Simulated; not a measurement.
# 64-atom supercell of rocksalt RbBr

Wanted: energy, pressure and frontier levels of the defect-free cell (PBEsol, HSE06 and r²SCAN).

Method: density functional theory, PAW datasets, plane waves.

## 1. The system as built

64 atoms (32 Br, 32 Rb); a = 13.700 Å, b = 13.700 Å, c = 13.700 Å, α = 90.00°, β = 90.00°, γ = 90.00°.

Steps to follow: (2) PBEsol single point at the single k point (¼, ¼, ¼), on 1 × NVIDIA GB300 Max-Q with 8 threads of Arm Neoverse-V2; (3) HSE06 single point at the single k point (¼, ¼, ¼), on 1 × NVIDIA GB300 Max-Q with 8 threads of Arm Neoverse-V2; (4) r²SCAN single point at the single k point (¼, ¼, ¼), on 1 × NVIDIA GB300 Max-Q with 8 threads of Arm Neoverse-V2.

## 2. PBEsol single point

File in.yaml:

```yaml
crystal:
  lattice:
    - [13.700000, 0.000000, 0.000000]
    - [0.000000, 13.700000, 0.000000]
    - [0.000000, 0.000000, 13.700000]
  atoms:
    - { symbol: Br, position: [0.250000, 0.000000, 0.000000] }
    - { symbol: Br, position: [0.250000, 0.000000, 0.500000] }
    - { symbol: Br, position: [0.250000, 0.500000, 0.000000] }
    - { symbol: Br, position: [0.250000, 0.500000, 0.500000] }
    - { symbol: Br, position: [0.750000, 0.000000, 0.000000] }
    - { symbol: Br, position: [0.750000, 0.000000, 0.500000] }
    - { symbol: Br, position: [0.750000, 0.500000, 0.000000] }
    - { symbol: Br, position: [0.750000, 0.500000, 0.500000] }
    - { symbol: Br, position: [0.000000, 0.250000, 0.000000] }
    - { symbol: Br, position: [0.000000, 0.250000, 0.500000] }
    - { symbol: Br, position: [0.000000, 0.750000, 0.000000] }
    - { symbol: Br, position: [0.000000, 0.750000, 0.500000] }
    - { symbol: Br, position: [0.500000, 0.250000, 0.000000] }
    - { symbol: Br, position: [0.500000, 0.250000, 0.500000] }
    - { symbol: Br, position: [0.500000, 0.750000, 0.000000] }
    - { symbol: Br, position: [0.500000, 0.750000, 0.500000] }
    - { symbol: Br, position: [0.000000, 0.000000, 0.250000] }
    - { symbol: Br, position: [0.000000, 0.000000, 0.750000] }
    - { symbol: Br, position: [0.000000, 0.500000, 0.250000] }
    - { symbol: Br, position: [0.000000, 0.500000, 0.750000] }
    - { symbol: Br, position: [0.500000, 0.000000, 0.250000] }
    - { symbol: Br, position: [0.500000, 0.000000, 0.750000] }
    - { symbol: Br, position: [0.500000, 0.500000, 0.250000] }
    - { symbol: Br, position: [0.500000, 0.500000, 0.750000] }
    - { symbol: Br, position: [0.250000, 0.250000, 0.250000] }
    - { symbol: Br, position: [0.250000, 0.250000, 0.750000] }
    - { symbol: Br, position: [0.250000, 0.750000, 0.250000] }
    - { symbol: Br, position: [0.250000, 0.750000, 0.750000] }
    - { symbol: Br, position: [0.750000, 0.250000, 0.250000] }
    - { symbol: Br, position: [0.750000, 0.250000, 0.750000] }
    - { symbol: Br, position: [0.750000, 0.750000, 0.250000] }
    - { symbol: Br, position: [0.750000, 0.750000, 0.750000] }
    - { symbol: Rb, position: [0.000000, 0.000000, 0.000000] }
    - { symbol: Rb, position: [0.000000, 0.000000, 0.500000] }
    - { symbol: Rb, position: [0.000000, 0.500000, 0.000000] }
    - { symbol: Rb, position: [0.000000, 0.500000, 0.500000] }
    - { symbol: Rb, position: [0.500000, 0.000000, 0.000000] }
    - { symbol: Rb, position: [0.500000, 0.000000, 0.500000] }
    - { symbol: Rb, position: [0.500000, 0.500000, 0.000000] }
    - { symbol: Rb, position: [0.500000, 0.500000, 0.500000] }
    - { symbol: Rb, position: [0.250000, 0.250000, 0.000000] }
    - { symbol: Rb, position: [0.250000, 0.250000, 0.500000] }
    - { symbol: Rb, position: [0.250000, 0.750000, 0.000000] }
    - { symbol: Rb, position: [0.250000, 0.750000, 0.500000] }
    - { symbol: Rb, position: [0.750000, 0.250000, 0.000000] }
    - { symbol: Rb, position: [0.750000, 0.250000, 0.500000] }
    - { symbol: Rb, position: [0.750000, 0.750000, 0.000000] }
    - { symbol: Rb, position: [0.750000, 0.750000, 0.500000] }
    - { symbol: Rb, position: [0.250000, 0.000000, 0.250000] }
    - { symbol: Rb, position: [0.250000, 0.000000, 0.750000] }
    - { symbol: Rb, position: [0.250000, 0.500000, 0.250000] }
    - { symbol: Rb, position: [0.250000, 0.500000, 0.750000] }
    - { symbol: Rb, position: [0.750000, 0.000000, 0.250000] }
    - { symbol: Rb, position: [0.750000, 0.000000, 0.750000] }
    - { symbol: Rb, position: [0.750000, 0.500000, 0.250000] }
    - { symbol: Rb, position: [0.750000, 0.500000, 0.750000] }
    - { symbol: Rb, position: [0.000000, 0.250000, 0.250000] }
    - { symbol: Rb, position: [0.000000, 0.250000, 0.750000] }
    - { symbol: Rb, position: [0.000000, 0.750000, 0.250000] }
    - { symbol: Rb, position: [0.000000, 0.750000, 0.750000] }
    - { symbol: Rb, position: [0.500000, 0.250000, 0.250000] }
    - { symbol: Rb, position: [0.500000, 0.250000, 0.750000] }
    - { symbol: Rb, position: [0.500000, 0.750000, 0.250000] }
    - { symbol: Rb, position: [0.500000, 0.750000, 0.750000] }
  symmetry: { detect: false }
kpoints:
  mp_grid: { grid: [1, 1, 1], shift: [0.25, 0.25, 0.25] }
hamiltonian:
  xc: pbesol
scf:
  occupations: { method: fermi_dirac, width: 0.01 }
output:
  forces: true
  eigenvalues: true
  stress: true
  populations: true
  eigenstates: { kpoints: [[0.25, 0.25, 0.25]], e_range: [-6.0, 6.0], localisation: true }
```

Started as:

```console
dft run in.yaml --threads 8 --pin off --max-ram 118750MiB --runs-dir r --events-out ev --progress --plain --backend cuda --devices 0,
```

The log of this run was not kept. Its report gave:

```tsv
item	value
plane waves	50301
k points	1
bands	320
electrons	512
SCF iterations	6
free energy (eV)	-190622.4036
E at zero smearing (eV)	-190622.4036
Fermi energy (eV)	3.411
largest force (eV/Å)	0.000 on atom 1
pressure (GPa)	-0.03
```

Run time: 11 s. Hardware: 1 × NVIDIA GB300 Max-Q with 8 threads of Arm Neoverse-V2, shared host; peak host memory 3.7 GiB.

Top filled level 1.077 eV, lowest empty level 5.738 eV: 4.66 eV apart at the single k point (¼, ¼, ¼).

The states next to the gap (eigenstates.tsv), from the top filled level:

```tsv
level (eV)	spin	filling	atoms sharing it	main element	its share	largest atom
-0.08	both	2.00	23.3	Br	0.94	–
-0.08	both	2.00	23.4	Br	0.94	–
-0.05	both	2.00	30.6	Br	0.94	–
-0.05	both	2.00	30.7	Br	0.94	–
-0.05	both	2.00	30.7	Br	0.94	–
0.00	both	2.00	35.2	Br	0.95	–
0.00	both	2.00	35.2	Br	0.95	–
4.66	both	0.00	63.9	Rb	0.52	–
```

## 3. HSE06 single point

Edit in.yaml of step 2 so:

```diff
@@ -74,3 +74,3 @@
 hamiltonian:
-  xc: pbesol
+  xc: hse06
 scf:
@@ -80,3 +80,2 @@
   eigenvalues: true
-  stress: true
   populations: true
```

Started as:

```console
dft run in.yaml --threads 8 --pin off --max-ram 118750MiB --runs-dir r --events-out ev --progress --plain --backend cuda --devices 0,
```

From the report of the run (the log itself wasn't saved):

```tsv
item	value
plane waves	50301
k points	1
bands	320
electrons	512
SCF iterations	11
outer exchange loops	2
free energy (eV)	-193873.8869
E at zero smearing (eV)	-193873.8869
Fermi energy (eV)	3.299
largest force (eV/Å)	0.000 on atom 1
```

Run time: 48 s. Hardware: 1 × NVIDIA GB300 Max-Q with 8 threads of Arm Neoverse-V2, shared host; peak host memory 5.8 GiB.

At the single k point (¼, ¼, ¼) the filled levels end at 0.311 eV and the empty ones begin at 6.281 eV, a spacing of 5.97 eV.

Frontier states and how far they spread:

```tsv
level (eV)	spin	filling	atoms sharing it	main element	its share	largest atom
-0.09	both	2.00	23.7	Br	0.95	–
-0.09	both	2.00	23.3	Br	0.95	–
-0.05	both	2.00	30.5	Br	0.95	–
-0.05	both	2.00	30.8	Br	0.95	–
-0.05	both	2.00	30.9	Br	0.95	–
0.00	both	2.00	35.1	Br	0.95	–
0.00	both	2.00	35.1	Br	0.95	–
5.97	both	0.00	63.9	Rb	0.52	–
```

## 4. r²SCAN on the same atoms

Edit in.yaml of step 3 so:

```diff
@@ -74,3 +74,3 @@
 hamiltonian:
-  xc: hse06
+  xc: r2scan
 scf:
```

Started as:

```console
dft run in.yaml --threads 8 --pin off --max-ram 118750MiB --runs-dir r --events-out ev --progress --plain --backend cuda --devices 0,
```

The log of this run was not kept. Its report gave:

```tsv
item	value
plane waves	65117
k points	1
bands	320
electrons	512
SCF iterations	6
free energy (eV)	-194394.5250
E at zero smearing (eV)	-194394.5250
Fermi energy (eV)	3.477
largest force (eV/Å)	0.000 on atom 1
```

Wall time 16 s (1 × NVIDIA GB300 Max-Q with 8 threads of Arm Neoverse-V2, shared host); peak host memory 6.4 GiB.

Spacing of the frontier levels at the single k point (¼, ¼, ¼): 5.40 eV (0.772 to 6.175 eV).

Frontier states and how far they spread:

```tsv
level (eV)	spin	filling	atoms sharing it	main element	its share	largest atom
-0.08	both	2.00	24.1	Br	0.95	–
-0.08	both	2.00	26.2	Br	0.95	–
-0.05	both	2.00	30.8	Br	0.95	–
-0.05	both	2.00	31.1	Br	0.95	–
-0.05	both	2.00	32.3	Br	0.95	–
0.00	both	2.00	35.0	Br	0.95	–
0.00	both	2.00	35.0	Br	0.95	–
5.40	both	0.00	63.9	Rb	0.52	–
```

## 5. What came out

| level | time | top filled to lowest empty (eV) | energy (eV/atom) | pressure (GPa) |
| --- | --- | --- | --- | --- |
| PBEsol | 11 s (GPU) | 4.66 | -2978.4751 | -0.03 |
| HSE06 | 48 s (GPU) | 5.97 | -3029.2795 | - |
| r²SCAN | 16 s (GPU) | 5.40 | -3037.4145 | - |

At the same k points, PBEsol gives a spacing 1.31 eV smaller and r²SCAN gives a spacing 0.57 eV smaller than the 5.97 eV of HSE06. Exact exchange costs time: HSE06 ran about 4.4 times as long as PBEsol on the same kind of device. No spin–orbit coupling is included; with elements this heavy it would shift the edges. With one k point the spacing samples only the states that fold onto it, so it can exceed the gap over the zone.
